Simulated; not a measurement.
**AlSiNO2: from a guess to a relaxed structure**

Where does this trial cell of AlSiNO2 go when cell and atoms are let free?

Method: DFT PBE, scalar-relativistic, plane waves, PAW.

### Step 1. Starting point

It takes space group I-4m2 (No. 119, tetragonal). The conventional cell has a = 3.231 Å, b = 3.231 Å, c = 11.493 Å, α = 90.00°, β = 90.00°, γ = 90.00°. Around Al (site symmetry -4m2) lie 4 O at 2.04 Å and 4 N at 2.28 Å. Si (site symmetry -4m2) has 8 O at 2.80 Å in its first shell of neighbours. N (site symmetry -4m2) is surrounded by 4 O at 2.04 Å and 4 Al at 2.28 Å. Around O (site symmetry 2mm) lie 2 Al at 2.04 Å and 2 N at 2.04 Å.

As a file:

```xyz
5
Lattice="-1.6154 1.6154 5.7463 1.6154 -1.6154 5.7463 1.6154 1.6154 -5.7463" Properties=species:S:1:pos:R:3 pbc="T T T"
Al    0.0000    1.6154    2.8732
Si    0.0000    0.0000    0.0000
N     1.6154    0.0000    2.8732
O     0.0000    0.0000    7.3726
O     0.0000    0.0000    4.1201
```

The cell is invented: species swapped into a database cell of MnTlCuSe2 (I-4m2, No. 119), with Al on the Mn sites, Si on the Tl sites, N on the Cu sites and O on the Se sites. Its size is a rough estimate.

### Step 2. The guess as it stands, on a coarse mesh

Input file input.yaml:

```yaml
crystal:
  lattice:
    - [-1.61536464, 1.61536464, 5.74633756]
    - [1.61536464, -1.61536464, 5.74633756]
    - [1.61536464, 1.61536464, -5.74633756]
  atoms:
    - { symbol: Al, position: [0.75, 0.25, 0.5] }
    - { symbol: Si, position: [0.0, 0.0, 0.0] }
    - { symbol: "N", position: [0.25, 0.75, 0.5] }
    - { symbol: O, position: [0.64150298, 0.64150298, 0.0] }
    - { symbol: O, position: [0.35849702, 0.35849702, 0.0] }
basis:
  ecutwfc: 420
kpoints:
  mp_grid: { grid: [8, 8, 8] }
hamiltonian:
  xc: pbe
scf:
  occupations: { method: gaussian, width: 0.1 }
  lower_state_search: "off"
output:
  forces: true
  stress: true
  eigenvalues: true
```

The run is started by

```console
$ dft run input.yaml --threads 1 --pin off --max-ram 2560MiB --backend cpu --events-out ev --progress --plain --runs-dir out
```

Further runs follow: spin check on a coarse mesh; coarse relaxation; relaxation on the finer mesh.

**Question.** What will these runs give? Wanted: conventional cell; volume; energy over the elements; gap on the mesh.

**Answer**, as computed:

| quantity | value |
| --- | --- |
| symmetry at the end (tolerance 0.05 Å) | space group I-4m2 (No. 119) |
| conventional cell | a = 2.578 Å, b = 2.578 Å, c = 17.073 Å, α = 90.00°, β = 90.00°, γ = 90.00° |
| volume | 11.35 Å³/atom |
| energy over the elements (uncorrected; H, N, O, F and Cl as molecules) | -0.63 eV/atom |
| gap on the mesh | none (metal) |

The space group I-4m2 (No. 119) is kept, and the volume per atom shrinks by 5.4 % from the first guess. It lies below the elements, which doesn't yet make it stable: competing phases were not computed in this session. No finished test with a distortion of lower symmetry is shown, so the end may be a saddle point. Some metallic runs here have no spin polarisation while others do; where cell and settings agree, the difference is what magnetism gains. Other magnetic orders were not searched.

Wall times with 5 atoms in the input, where recorded: PBE single point (3 runs), 9.7 to 86 s each; PBE cell relaxation (2 runs), 5.1 to 19 min each. They ran on one thread of Intel Xeon at 2.5 GHz (Skylake/Cascade Lake). This isn't a like-for-like benchmark. The hosts were shared, so the times are rough. The program was a development build.
